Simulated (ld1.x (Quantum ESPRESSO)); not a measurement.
# Pseudopotential generation for curium: ultrasoft, LDA (PZ)

Task: generate the file, and judge it by its errors in other configurations, its logarithmic derivatives, its ghosts and its cutoff.

Method: ld1.x (Quantum ESPRESSO) 7.5, LDA (PZ), scalar-relativistic.

## (1) Starting point

Typed settings, in words:

```json
{
  "element": "curium (Cm, Z = 96)",
  "type": "ultrasoft",
  "frozen core": "[Xe] 4f14 5d10",
  "valence charge": "18",
  "reference configuration": "5f7 6s2 6p6 6d1 7s1.5 7p0.5",
  "partial waves": "6s (bound): rcut 1.70, rcutus 2.00 bohr; 7s (bound): rcut 1.70, rcutus 2.00 bohr; 6p (bound): rcut 2.20, rcutus 2.65 bohr; 7p (bound): rcut 2.20, rcutus 2.65 bohr; 6d (bound): rcut 2.10, rcutus 2.90 bohr; 6d channel at 0.65 Ry: rcut 2.10, rcutus 2.90 bohr; 5f (bound): rcut 1.00, rcutus 1.30 bohr; 5f channel at 3.15 Ry: rcut 1.00, rcutus 1.30 bohr",
  "local potential": "all-electron potential smoothed inside 1.35 bohr (lloc = -2)",
  "core correction": "a·sin(br)/r model core inside 0.90 bohr",
  "augmentation charge": "PSQ, radius 1.00 bohr"
}
```

The nodes and maxima of the atom's own shells, from an earlier all-electron run, set the scale for the radii.

All-electron outer shells of the reference configuration (LDA (PZ), scalar-relativistic, ld1.x):

| shell | level (eV) | outermost node (bohr) | outermost maximum (bohr) |
| --- | --- | --- | --- |
| 5p | -248.23 | 0.38 | 0.65 |
| 5d | -121.84 | 0.40 | 0.73 |
| 6s | -57.10 | 0.71 | 1.23 |
| 6p | -26.91 | 0.82 | 1.49 |
| 5f | -7.73 | 0.40 | 0.91 |
| 7s | -5.24 | 1.60 | 3.19 |
| 6d | -2.81 | 0.98 | 2.25 |
| 7p | -1.58 | 2.05 | 4.70 |

## (2) Generation

The input, Cm.in:

```
 &input
   title='Cm', zed=96., rel=1, dft='PZ', iswitch=3,
   config='[Rn] 5f7 6d1 7s1.5 7p0.5',
   nld=4, rlderiv=3.15, eminld=-6.0, emaxld=5.0, deld=0.02
 /
 &inputp
   pseudotype=3, tm=.true., lloc=-2, rcloc=1.35,
   nlcc=.true., rcore=0.90,
   which_augfun='PSQ', rmatch_augfun=1.00,
   file_pseudopw='Cm.UPF', file_wfcaegen='ae.wfc', file_wfcncgen='nc.wfc', file_beta='beta', file_chi='chi', file_wfcusgen='us.wfc'
 /
8
6S  1  0   2.00   0.00  1.70  2.00  0.0
7S  2  0   1.50   0.00  1.70  2.00  0.0
6P  2  1   6.00   0.00  2.20  2.65  0.0
7P  3  1   0.50   0.00  2.20  2.65  0.0
6D  3  2   1.00   0.00  2.10  2.90  0.0
6D  3  2   0.00   0.65  2.10  2.90  0.0
5F  4  3   7.00   0.00  1.00  1.30  0.0
5F  4  3   0.00   3.15  1.00  1.30  0.0
 &test
   configts(1)='5f7 6s2 6p6 6d1 7s1.5 7p0.5'
 /
```

Run with:

```bash
$ ld1.x < Cm.in > Cm.out
```

What the program wrote to Cm.out (without the banner and most projector matrices):

```text
     Program LD1 v.7.5
     --------------------------- All-electron run ----------------------------

     Cm
     scalar relativistic calculation

     atomic number is 96.00
     dft =PZ   lsd =0 sic =0 latt =0  beta=0.20 tr2=1.0E-14
     Exchange-correlation= PZ
                           (   1   1   0   0   0   0   0)
     mesh =1295 r(mesh) = 100.54967 a.u. xmin = -7.00 dx = 0.01250
     1 Ry =  13.60569312 eV, c = 137.03599908

     n l     nl                  e(Ry)          e(Ha)          e(eV)
     1 0     1S 1( 2.00)     -9473.3923     -4736.6961   -128892.0680
     2 0     2S 1( 2.00)     -1801.0279      -900.5139    -24504.2327
     2 1     2P 1( 6.00)     -1471.5165      -735.7582    -20021.0013
     3 0     3S 1( 2.00)      -461.1609      -230.5804     -6274.4134
     3 1     3P 1( 6.00)      -370.7177      -185.3588     -5043.8706
     4 0     4S 1( 2.00)      -120.6129       -60.3065     -1641.0225
     4 1     4P 1( 6.00)       -91.1461       -45.5730     -1240.1056
     3 2     3D 1(10.00)      -297.7374      -148.8687     -4050.9233
     5 0     5S 1( 2.00)       -27.5822       -13.7911      -375.2745
     5 1     5P 1( 6.00)       -18.2449        -9.1224      -248.2339
     4 2     4D 1(10.00)       -63.4168       -31.7084      -862.8299
     6 0     6S 1( 2.00)        -4.1965        -2.0983       -57.0966
     5 2     5D 1(10.00)        -8.9552        -4.4776      -121.8413
     4 3     4F 1(14.00)       -34.6525       -17.3263      -471.4715
     6 1     6P 1( 6.00)        -1.9779        -0.9889       -26.9104
     5 3     5F 1( 7.00)        -0.5681        -0.2841        -7.7294
     6 2     6D 1( 1.00)        -0.2066        -0.1033        -2.8113
     7 0     7S 1( 1.50)        -0.3848        -0.1924        -5.2349
     7 1     7P 1( 0.50)        -0.1160        -0.0580        -1.5778

     final scf error:  4.6E-15 reached in  32 iterations

     Etot =  -62420.635393 Ry,  -31210.317696 Ha, -849276.009697 eV

     Ekin =   74968.087202 Ry,   37484.043601 Ha, 1019992.788492 eV
     Encl = -159455.850307 Ry,  -79727.925153 Ha,-2169507.365939 eV
     Eh   =   23056.866106 Ry,   11528.433053 Ha,  313704.644619 eV
     Exc  =    -989.738395 Ry,    -494.869197 Ha,  -13466.076868 eV

     normalization and overlap integrals

     s(1S/1S) =  1.000000  <r> =   0.0128  <r2> =    0.0002  r(max) =   0.0075
     s(2S/2S) =  1.000000  <r> =   0.0537  <r2> =    0.0034  r(max) =   0.0450
     s(2P/2P) =  1.000000  <r> =   0.0507  <r2> =    0.0032  r(max) =   0.0392
     s(3S/3S) =  1.000000  <r> =   0.1386  <r2> =    0.0220  r(max) =   0.1285
     s(3P/3P) =  1.000000  <r> =   0.1439  <r2> =    0.0241  r(max) =   0.1318
     s(4S/4S) =  1.000000  <r> =   0.2988  <r2> =    0.1007  r(max) =   0.2860
     s(4P/4P) =  1.000000  <r> =   0.3240  <r2> =    0.1191  r(max) =   0.3082
     s(3D/3D) =  1.000000  <r> =   0.1312  <r2> =    0.0201  r(max) =   0.1079
     s(5S/5S) =  1.000000  <r> =   0.6123  <r2> =    0.4191  r(max) =   0.5831
     s(5P/5P) =  1.000000  <r> =   0.6921  <r2> =    0.5375  r(max) =   0.6526
     s(4D/4D) =  1.000000  <r> =   0.3353  <r2> =    0.1292  r(max) =   0.3082
     s(6S/6S) =  1.000000  <r> =   1.3421  <r2> =    2.0127  r(max) =   1.2345
     s(5D/5D) =  1.000000  <r> =   0.8044  <r2> =    0.7346  r(max) =   0.7303
     s(4F/4F) =  1.000000  <r> =   0.3276  <r2> =    0.1250  r(max) =   0.2653
     s(6P/6P) =  1.000000  <r> =   1.6813  <r2> =    3.1875  r(max) =   1.4891
     s(5F/5F) =  1.000000  <r> =   1.2297  <r2> =    1.8704  r(max) =   0.9145
     s(6D/6D) =  1.000000  <r> =   3.0796  <r2> =   11.4852  r(max) =   2.2494
     s(7S/7S) =  1.000000  <r> =   3.7414  <r2> =   15.8568  r(max) =   3.1920
     s(7P/7P) =  1.000000  <r> =   5.7240  <r2> =   37.6363  r(max) =   4.7028

     ------------------------ End of All-electron run ------------------------

     --------------------- Generating US pseudopotential ---------------------

      Generating local potential from pseudized AE potential:
      Matching radius rcloc =   1.3500
      Enforcing V''(0)=0 (lloc=-2)

      Local pseudo, rcloc= 1.364 Estimated cut-off energy=    17.18 Ry

      Computing core charge for nlcc:

       r > 0.90 : true rho core
       r < 0.90 : rho core = a sin(br)/r    a=  43.78  b=   2.87

      Integrated core pseudo-charge :  18.97
      Wfc-us  6S rcutus= 1.985  Estimated cut-off energy=    13.86 Ry
      Wfc-us  7S rcutus= 1.985  Estimated cut-off energy=    27.10 Ry
      Wfc-us  6P rcutus= 2.680  Estimated cut-off energy=    12.00 Ry
      Wfc-us  7P rcutus= 2.680  Estimated cut-off energy=    22.16 Ry
      Wfc-us  6D rcutus= 2.888  Estimated cut-off energy=    13.63 Ry
      Wfc-us  6D rcutus= 2.888  Estimated cut-off energy=    18.06 Ry
      Wfc-us  5F rcutus= 1.298  Estimated cut-off energy=    93.08 Ry
      Wfc-us  5F rcutus= 1.298  Estimated cut-off energy=   123.52 Ry

     Q pseudized with Bessel functions
     Expected ecutrho=     571.4198 due to l1=  3   l2=  3

     ------------------- End of pseudopotential generation -------------------

     [... the all-electron block is printed once more ...]


     Computing logarithmic derivative in   3.13278
     Computing logarithmic derivative in   3.13278
     Computing the partial wave expansion
     R is outside the sphere for l=    0 j= 0.00
     R is outside the sphere for l=    0 j= 0.00
     R is outside the sphere for l=    1 j= 0.00
     R is outside the sphere for l=    1 j= 0.00
     R is outside the sphere for l=    2 j= 0.00
     R is outside the sphere for l=    2 j= 0.00
     R is outside the sphere for l=    3 j= 0.00
     R is outside the sphere for l=    3 j= 0.00

     ---------------------- Testing the pseudopotential ----------------------

     Cm
     scalar relativistic calculation

     atomic number is 96.00   valence charge is 18.00
     dft =PZ   lsd =0 sic =0 latt =0  beta=0.20 tr2=1.0E-14
     mesh =1295 r(mesh) = 100.54967 xmin = -7.00 dx = 0.01250

     n l     nl             e AE (Ry)        e PS (Ry)    De AE-PS (Ry)
     4 3     5F   1( 7.00)       -0.56810       -0.56805       -0.00005
     1 0     6S   1( 2.00)       -4.19652       -4.19648       -0.00004
     2 1     6P   1( 6.00)       -1.97788       -1.97785       -0.00003
     3 2     6D   1( 1.00)       -0.20662       -0.20661       -0.00001
     2 0     7S   1( 1.50)       -0.38476       -0.38475       -0.00001
     3 1     7P   1( 0.50)       -0.11597       -0.11596       -0.00000

     eps = 3.6E-16  iter = 14

     Etot =  -62420.635393 Ry,  -31210.317696 Ha, -849276.009697 eV
     Etotps =  -240.073970 Ry,    -120.036985 Ha,   -3266.372766 eV

     Ekin =      98.055490 Ry,      49.027745 Ha,    1334.112910 eV
     Encl =    -443.704676 Ry,    -221.852338 Ha,   -6036.909660 eV
     Ehrt =     172.546998 Ry,      86.273499 Ha,    2347.621500 eV
     Ecxc =     -74.403643 Ry,     -37.201822 Ha,   -1012.313140 eV
     (Ecc =     -46.179295 Ry,     -23.089648 Ha,    -628.301322 eV)
     Epseu=       7.431861 Ry,       3.715931 Ha,     101.115624 eV

     ---------------------- End of pseudopotential test ----------------------
```

Wall time 2.8 s (1 thread, shared host). (Generation and the later configuration tests together.)

Partial waves on a coarse radial grid (AE all-electron, PS pseudo):

| r (bohr) | 5f AE | 5f PS |
| --- | --- | --- |
| 0.145 | -0.3782 | 0.0032 |
| 0.290 | -0.3893 | 0.0453 |
| 0.435 | 0.1353 | 0.1845 |
| 0.580 | 0.6090 | 0.4289 |
| 0.725 | 0.8737 | 0.7026 |
| 0.870 | 0.9667 | 0.8951 |
| 1.015 | 0.9557 | 0.9478 |
| 1.160 | 0.8922 | 0.8942 |
| 1.305 | 0.8067 | 0.8067 |
| 1.450 | 0.7162 | 0.7162 |
| 1.595 | 0.6292 | 0.6292 |
| 1.740 | 0.5493 | 0.5493 |
| 1.885 | 0.4781 | 0.4781 |
| 2.030 | 0.4154 | 0.4154 |
| 2.175 | 0.3609 | 0.3609 |
| 2.320 | 0.3136 | 0.3136 |
| 2.465 | 0.2727 | 0.2727 |
| 2.610 | 0.2374 | 0.2374 |
| 2.755 | 0.2070 | 0.2070 |
| 2.900 | 0.1807 | 0.1807 |
| 3.045 | 0.1580 | 0.1580 |
| 3.190 | 0.1383 | 0.1383 |
| 3.335 | 0.1213 | 0.1213 |
| 3.480 | 0.1065 | 0.1065 |
| 3.625 | 0.0936 | 0.0936 |
| 3.770 | 0.0823 | 0.0823 |

## (3) Configuration tests

The input, Cm.test.in:

```
 &input
   title='Cm', zed=96., rel=1, dft='PZ', iswitch=2,
   config='[Rn] 5f7 6d1 7s1.5 7p0.5'
 /
 &test
   file_pseudo='Cm.UPF', nconf=10,
   configts(1)='5f7 6s2 6p6 6d1 7s1.5 7p0.5',
   configts(2)='5f7 6s2 6p6 6d1 7s2 7p0',
   configts(3)='5f7 6s2 6p6 6d1 7s1 7p0',
   configts(4)='5f7 6s2 6p6 6d1 7s0 7p0',
   configts(5)='5f7 6s2 6p6 6d1 7s0 7p1',
   configts(6)='5f7 6s1 6p6 6d1 7s2 7p0',
   configts(7)='5f7 6s2 6p6 6d1.5 7s1.5 7p0',
   configts(8)='5f6 6s2 6p6 6d2 7s2 7p0',
   configts(9)='5f7 6s2 6p6 6d1 7s1.5 7p0.5', lsdts(9)=1,
   configts(10)='5f7 6s2 6p6 6d1 7s2 7p0', lsdts(10)=1
 /
```

Run with:

```bash
$ ld1.x < Cm.test.in > Cm.test.out
```

Cm.test.out, the pseudopotential blocks:

```text
     ---------------------- Testing the pseudopotential ----------------------

     Cm
     scalar relativistic calculation

     atomic number is 96.00   valence charge is 18.00
     dft =PZ   lsd =0 sic =0 latt =0  beta=0.20 tr2=1.0E-14
     mesh =1295 r(mesh) = 100.54967 xmin = -7.00 dx = 0.01250

     n l     nl             e AE (Ry)        e PS (Ry)    De AE-PS (Ry)
     4 3     5F   1( 7.00)       -0.56810       -0.56805       -0.00005
     1 0     6S   1( 2.00)       -4.19652       -4.19648       -0.00004
     2 1     6P   1( 6.00)       -1.97788       -1.97785       -0.00003
     3 2     6D   1( 1.00)       -0.20662       -0.20661       -0.00001
     2 0     7S   1( 1.50)       -0.38476       -0.38475       -0.00001
     3 1     7P   1( 0.50)       -0.11597       -0.11596       -0.00000

     eps = 4.1E-16  iter = 14

     Etot =  -62420.635395 Ry,  -31210.317697 Ha, -849276.009721 eV
     Etotps =  -240.073970 Ry,    -120.036985 Ha,   -3266.372766 eV

     Ekin =      98.055490 Ry,      49.027745 Ha,    1334.112910 eV
     Encl =    -443.704676 Ry,    -221.852338 Ha,   -6036.909660 eV
     Ehrt =     172.546998 Ry,      86.273499 Ha,    2347.621500 eV
     Ecxc =     -74.403643 Ry,     -37.201822 Ha,   -1012.313140 eV
     (Ecc =     -46.179295 Ry,     -23.089648 Ha,    -628.301322 eV)
     Epseu=       7.431861 Ry,       3.715931 Ha,     101.115624 eV

     ---------------------- End of pseudopotential test ----------------------

     ---------------------- Testing the pseudopotential ----------------------

     Cm
     scalar relativistic calculation

     atomic number is 96.00   valence charge is 18.00
     dft =PZ   lsd =0 sic =0 latt =0  beta=0.20 tr2=1.0E-14
     mesh =1295 r(mesh) = 100.54967 xmin = -7.00 dx = 0.01250

     n l     nl             e AE (Ry)        e PS (Ry)    De AE-PS (Ry)
     4 3     5F   1( 7.00)       -0.50846       -0.50790       -0.00057
     1 0     6S   1( 2.00)       -4.13618       -4.13610       -0.00007
     2 1     6P   1( 6.00)       -1.91822       -1.91807       -0.00015
     3 2     6D   1( 1.00)       -0.16025       -0.16039        0.00014
     2 0     7S   1( 2.00)       -0.34622       -0.34615       -0.00007
     3 1     7P   1( 0.00)       -0.08698       -0.08694       -0.00004

     eps = 2.4E-15  iter = 20

     Etot =  -62420.767142 Ry,  -31210.383571 Ha, -849277.802241 eV
     Etotps =  -240.205792 Ry,    -120.102896 Ha,   -3268.166290 eV
     dEtot_ae =      -0.131748 Ry
     dEtot_ps =      -0.131822 Ry,   Delta E=       0.000074 Ry

     Ekin =      97.871266 Ry,      48.935633 Ha,    1331.606407 eV
     Encl =    -444.788337 Ry,    -222.394168 Ha,   -6051.653615 eV
     Ehrt =     173.587854 Ry,      86.793927 Ha,    2361.783074 eV
     Ecxc =     -74.467075 Ry,     -37.233538 Ha,   -1013.176172 eV
     (Ecc =     -46.179295 Ry,     -23.089648 Ha,    -628.301322 eV)
     Epseu=       7.590500 Ry,       3.795250 Ha,     103.274016 eV

     ---------------------- End of pseudopotential test ----------------------
```

8 tests gave no usable energy difference (5f7 6s2 6p6 6d1 7s1 7p0; 5f7 6s2 6p6 6d1 7s0 7p0; 5f7 6s2 6p6 6d1 7s0 7p1; 5f7 6s1 6p6 6d1 7s2 7p0; others); the test run stopped with "negative rho".

Energies count from the reference configuration 5f7 6s2 6p6 6d1 7s1.5 7p0.5; the error is all-electron less pseudo.

| valence configuration | charge | ΔE all-electron (eV) | error AE − PS (meV) |
| --- | --- | --- | --- |
| 5f7 6s2 6p6 6d1 7s2 7p0 | 0 | -1.793 | +1.0 |

## (4) Does it scatter like the atom?

Taken from the files of the generation run. The phase is arctan(r·u′/u) with u = r·R, unwrapped, with energies in Ry. A pole is an energy at which the radial function vanishes at the test radius. The pseudo phase is shifted by a multiple of π to meet the all-electron one at the reference energy. Levels narrower than the energy grid can be missing from the poles. Left out: p, d, where the overlap operator is not positive , so their phases aren't trusted. The last column is the largest difference on the grid between −1 and +1 Ry.

| channel | radius (bohr) | reference (Ry) | poles AE | poles PS | window around the reference with phases within 0.05 rad (Ry) | largest difference near zero (rad) |
| --- | --- | --- | --- | --- | --- | --- |
| s | 3.13 | -0.38 | -4.18, 1.64 | -4.18, 1.61, 3.92 | below 3.1 | 0.001 |
| f | 3.13 | -0.57 | -0.52, 3.37 | -0.52, 3.37 | the whole range | 0.000 |

Phases (rad) along the scan:

| E (Ry) | s AE | s PS | f AE | f PS |
| --- | --- | --- | --- | --- |
| -6.00 | 1.427 | 1.427 | 1.445 | 1.445 |
| -5.48 | 1.417 | 1.417 | 1.440 | 1.440 |
| -4.96 | 1.405 | 1.405 | 1.433 | 1.433 |
| -4.44 | 1.373 | 1.373 | 1.426 | 1.426 |
| -3.92 | -1.730 | -1.730 | 1.418 | 1.418 |
| -3.40 | -1.763 | -1.763 | 1.408 | 1.408 |
| -2.88 | -1.790 | -1.790 | 1.395 | 1.395 |
| -2.36 | -1.826 | -1.826 | 1.379 | 1.379 |
| -1.84 | -1.883 | -1.883 | 1.357 | 1.357 |
| -1.32 | -1.989 | -1.989 | 1.322 | 1.322 |
| -0.80 | -2.267 | -2.268 | 1.214 | 1.214 |
| -0.28 | -3.361 | -3.361 | -1.803 | -1.803 |
| 0.24 | -4.316 | -4.317 | -1.932 | -1.932 |
| 0.76 | -4.562 | -4.563 | -2.145 | -2.145 |
| 1.28 | -4.666 | -4.668 | -2.893 | -2.892 |
| 1.80 | -4.730 | -4.734 | -4.139 | -4.139 |
| 2.32 | -4.781 | -4.790 | -4.500 | -4.500 |
| 2.84 | -4.832 | -4.859 | -4.634 | -4.634 |
| 3.36 | -4.897 | -5.057 | -4.711 | -4.711 |
| 3.88 | -5.006 | -7.826 | -4.771 | -4.771 |
| 4.40 | -5.279 | -8.053 | -4.833 | -4.833 |
| 4.92 | -6.386 | -8.346 | -4.922 | -4.922 |

## (5) Plane-wave convergence, by spherical Bessel functions

This step uses the generator's waves and projectors in a separate script. Basis: spherical Bessel functions vanishing at 20 bohr, q² up to the cutoff; potential fixed at the reference.

No cutoffs are read. The overlap operator is not positive in p, d (lowest eigenvalue -0.144), so the test is not defined there. The ghost test is not conclusive.

## (6) Summary of results

| quantity | value |
| --- | --- |
| cutoffs | not determined |
| bound ghosts | not determined |
| largest test error (AE − PS) | +1.0 meV, for 5f7 6s2 6p6 6d1 7s2 7p0 (8 tests unsolved) |
| largest phase difference near zero energy, channels read | 0.001 rad |
| lowest eigenvalue of the overlap (Bessel basis) | -0.144 (d) |
| density cutoff estimated by the generator | 571 Ry |

In words: The overlap operator is not positive definite in p, d, so a plane-wave run would break down once the basis is large enough. By total energies transferability is very good where solved: the largest error is 1.0 meV on 1.8 eV, for 5f7 6s2 6p6 6d1 7s2 7p0. The test run broke off, so later configurations gave nothing; the verdict rests on few tests. No cutoffs are read. Ghosts could not be judged. Near zero energy the phases of the channels with partial waves that could be evaluated agree within 0.001 rad. These are tests on the free atom; a crystal test is still owed.
